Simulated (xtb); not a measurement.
# doublet [AlCNCl2]−, step by step

Aim: a structure relaxation (doublet [AlCNCl2]−, GFN0-xTB), then vibrational wavenumbers (doublet [AlCNCl2]−, GFN0-xTB) of CAlCl2N. 

The calculation is run with xtb 6.7.1.

3 further runs of the same task are left out: 3 set aside as unsound or not needed.

## Step 1: The molecule

The species is [AlCNCl2]− (5 atoms), meant as a doublet with charge -1. SMILES of the parent species: `N#[C][Al]([Cl])[Cl]`. The shape comes from GFN2-xTB, which is rough for such elements, and wasn't checked as a minimum. That shape belongs to the parent species and isn't relaxed for this state. The run starts from this shape.

Bond lengths: Al1–Cl2 2.017 Å, Al1–Cl3 2.018 Å, Al1–C4 1.975 Å, C4–N5 1.149 Å. Angles: Cl2–Al1–Cl3 128.5°, Cl2–Al1–C4 115.7°, Cl3–Al1–C4 115.8°, Al1–C4–N5 179.9°.

## Step 2: A geometry optimisation at GFN0-xTB (run 1)

File .CHRG:

```
-1
```

File .UHF:

```
1
```

File input.xyz:

```xyz
5

Al     0.33357     0.57981     0.00790
Cl     2.34509     0.43306     0.05572
Cl    -0.80388     2.24616    -0.02094
C     -0.65045    -1.13193    -0.01435
N     -1.22433    -2.12709    -0.02833
```

Started as:

```
xtb input.xyz --gfn 0 --opt vtight | tee run.log
```

Output:

```text
* xtb version 6.7.1
[...]
          :  # basis functions                  38          :
[...]
          :  # electrons                        27          :
[...]
 Zeroth order Hamiltonian       ...        0 min,  0.000 sec ( 16.344%)
[...]
   *** GEOMETRY OPTIMIZATION CONVERGED AFTER 7 ITERATIONS ***
[...]
         ::                     SUMMARY                     ::
         :::::::::::::::::::::::::::::::::::::::::::::::::::::
         :: total energy             -16.406799155819 Eh    ::
         :: gradient norm              0.000035106841 Eh/a0 ::
         :: HOMO-LUMO gap              0.265035497877 eV    ::
         ::.................................................::
         :: H0 energy                -15.161242332489 Eh    ::
         :: repulsion energy           0.079049429682 Eh    ::
         :: electrostat energy        -1.310097793266 Eh    ::
         :: -> Gsolv                   0.000000000000 Eh    ::
         ::    -> Gsasa                0.000000000000 Eh    ::
         ::    -> Gshift               0.000000000000 Eh    ::
         :: dispersion energy         -0.001694912250 Eh    ::
         :: short-range corr.         -0.012813547496 Eh    ::
         :: add. restraining           0.000000000000 Eh    ::
         :: total charge              -1.000000000000 e     ::
         :::::::::::::::::::::::::::::::::::::::::::::::::::::
[...]
        14        0.9941           -0.3096351              -8.4256 (HOMO)
        15        0.0059           -0.2998952              -8.1606 (LUMO)
[...]
     #   Z          covCN         q      C6AA      α(0)
     1  13          2.383     0.321   147.118    24.231
     2  17          0.768    -0.374   109.013    15.959
     3  17          0.768    -0.374   109.013    15.959
     4   6          1.756     0.196    27.078     8.405
     5   7          0.912    -0.769    42.202     9.403
[...]
     #   Z sym  total        # sym  WBO       # sym  WBO       # sym  WBO
 ---------------------------------------------------------------------------
     1  13      3.127 --     4      1.046     3      0.984     2      0.984
                             5      0.112
     2  17      1.067 --     1      0.984
     3  17      1.067 --     1      0.984
     4   6      3.403 --     5      2.307     1      1.046
     5   7      2.454 --     4      2.307     1      0.112
 ---------------------------------------------------------------------------
[...]
          | TOTAL ENERGY              -16.406799155819 Eh   |
          | GRADIENT NORM               0.000035106841 Eh/α |
          | HOMO-LUMO GAP               0.265035497877 eV   |
           -------------------------------------------------
[...]
```

Standard error:

```text
normal termination of xtb
```

It also wrote xtbopt.xyz:

```text
5
 energy: -16.406799155819 gnorm: 0.000035106841 xtb: 6.7.1 (unknown-commit)
Al           0.30561797020461        0.53111503582698        0.00579290847667
Cl           2.37527527898019        0.46576780222963        0.05698083188430
Cl          -0.79068642979428        2.28835293931276       -0.02009247304873
C           -0.63513272107728       -1.10416914992770       -0.01389369670486
N           -1.25507409831324       -2.18105662744166       -0.02878757060739
```

It took 0.046 s on 1 thread of Arm Neoverse N1, shared host.

Steps, from the record of the run:

```csv
step,energy from the first frame kept (eV)
0,0.0000
1,-0.4652
2,-0.4795
3,-0.4813
4,-0.4813
5,-0.4813
6,-0.4813
```

After the run. Bond lengths: Al1–Cl2 2.071 Å, Al1–Cl3 2.071 Å, Al1–C4 1.887 Å, C4–N5 1.243 Å. Angles: Cl2–Al1–Cl3 123.8°, Cl2–Al1–C4 118.1°, Cl3–Al1–C4 118.1°, Al1–C4–N5 179.9°.

## Step 3: Anion: the harmonic vibrations at GFN0-xTB (run 2)

File input.inp:

```
$hess
   step=0.02
$end
```

File mol.xyz:

```xyz
5
start
Al     0.30562     0.53112     0.00579
Cl     2.37527     0.46577     0.05698
Cl    -0.79069     2.28835    -0.02009
C     -0.63513    -1.10417    -0.01389
N     -1.25507    -2.18106    -0.02879
```

Started as:

```
xtb mol.xyz --gfn 0 --input input.inp -c -1 -u 1 --hess > out.txt
```

Output (excerpt; [...] marks lines left out):

```text
* xtb version 6.7.1
[...]
          :  # basis functions                  38          :
[...]
          :  # electrons                        27          :
[...]
 Zeroth order Hamiltonian       ...        0 min,  0.000 sec ( 16.557%)
[...]
         ::                     SUMMARY                     ::
         :::::::::::::::::::::::::::::::::::::::::::::::::::::
         :: total energy             -16.406799155882 Eh    ::
         :: gradient norm              0.000033351858 Eh/a0 ::
         :: HOMO-LUMO gap              0.265035818951 eV    ::
         ::.................................................::
         :: H0 energy                -15.161242026702 Eh    ::
         :: repulsion energy           0.079049154265 Eh    ::
         :: electrostat energy        -1.310097810431 Eh    ::
         :: -> Gsolv                   0.000000000000 Eh    ::
         ::    -> Gsasa                0.000000000000 Eh    ::
         ::    -> Gshift               0.000000000000 Eh    ::
         :: dispersion energy         -0.001694912998 Eh    ::
         :: short-range corr.         -0.012813560016 Eh    ::
         :: add. restraining           0.000000000000 Eh    ::
         :: total charge              -1.000000000000 e     ::
         :::::::::::::::::::::::::::::::::::::::::::::::::::::
[...]
        14        0.9941           -0.3096352              -8.4256 (HOMO)
        15        0.0059           -0.2998954              -8.1606 (LUMO)
[...]
 projected vibrational frequencies (cm⁻¹)
eigval :       -0.00    -0.00    -0.00     0.00     0.00     0.00
eigval :       14.30    78.27   117.88   176.01   276.26   331.58
eigval :      445.94   538.03  1825.30
 reduced masses (amu)
    1:     19.98    2:     30.84    3:     33.70    4:     34.85    5:     19.85    6:     15.19
    7:     19.67    8:     19.81    9:     26.41   10:     15.03   11:     12.88   12:     25.73
   13:     29.36   14:     18.95   15:     12.77
 IR intensities (km·mol⁻¹)
[...]
          | TOTAL ENERGY              -16.406799155882 Eh   |
          | TOTAL ENTHALPY            -16.390069116545 Eh   |
          | TOTAL FREE ENERGY         -16.430893818119 Eh   |
          | GRADIENT NORM               0.000033351858 Eh/α |
[...]
```

Standard error:

```text
normal termination of xtb
```

It also wrote vibspectrum:

```text
$vibrational spectrum
#  mode     symmetry     wave number   IR intensity    selection rules
#                         cm**(-1)      (km*mol⁻¹)        IR
     1                      -0.00         0.00000          -
     2                      -0.00         0.00000          -
     3                      -0.00         0.00000          -
     4                       0.00         0.00000          -
     5                       0.00         0.00000          -
     6                       0.00         0.00000          -
     7        a             14.30         0.44920         YES
     8        a             78.27        16.18053         YES
     9        a            117.88         0.04294         YES
    10        a            176.01        40.39525         YES
    11        a            276.26        10.94937         YES
    12        a            331.58         0.13609         YES
    13        a            445.94         2.53883         YES
    14        a            538.03         8.64046         YES
    15        a           1825.30         5.09095         YES
$end
```

Wall time 0.095 s (1 thread of Arm Neoverse N1, shared host).

## Step 4: Summary of results

| quantity | value |
| --- | --- |
| run 1, GFN0-xTB: total energy at the end | -16.40680 Eh |
| run 1, GFN0-xTB: HOMO energy (partly filled) | -8.43 eV |
| run 1, GFN0-xTB: LUMO energy | -8.16 eV |
| run 1, GFN0-xTB: dispersion energy | -4.45 kJ/mol |
| run 1, GFN0-xTB: mean polarisability (D4 model) | 74.0 bohr³ |
| anion: total energy | -16.40680 Eh |
| anion: HOMO energy (partly filled) | -8.43 eV |
| anion: LUMO energy | -8.16 eV |
| anion: dispersion energy | -4.45 kJ/mol |
| anion: mean polarisability (D4 model) | 74.0 bohr³ |
| anion: lowest harmonic wavenumber | 14 cm⁻¹ |
| anion: highest harmonic wavenumber | 1825 cm⁻¹ |
| anion: zero-point energy | 22.8 kJ/mol |

What this shows: The optimisation (run 1, GFN0-xTB) took 7 steps and changed the energy by -0.481 eV. All 9 modes (anion) are real, though the softest (14 cm⁻¹) is within numerical noise.
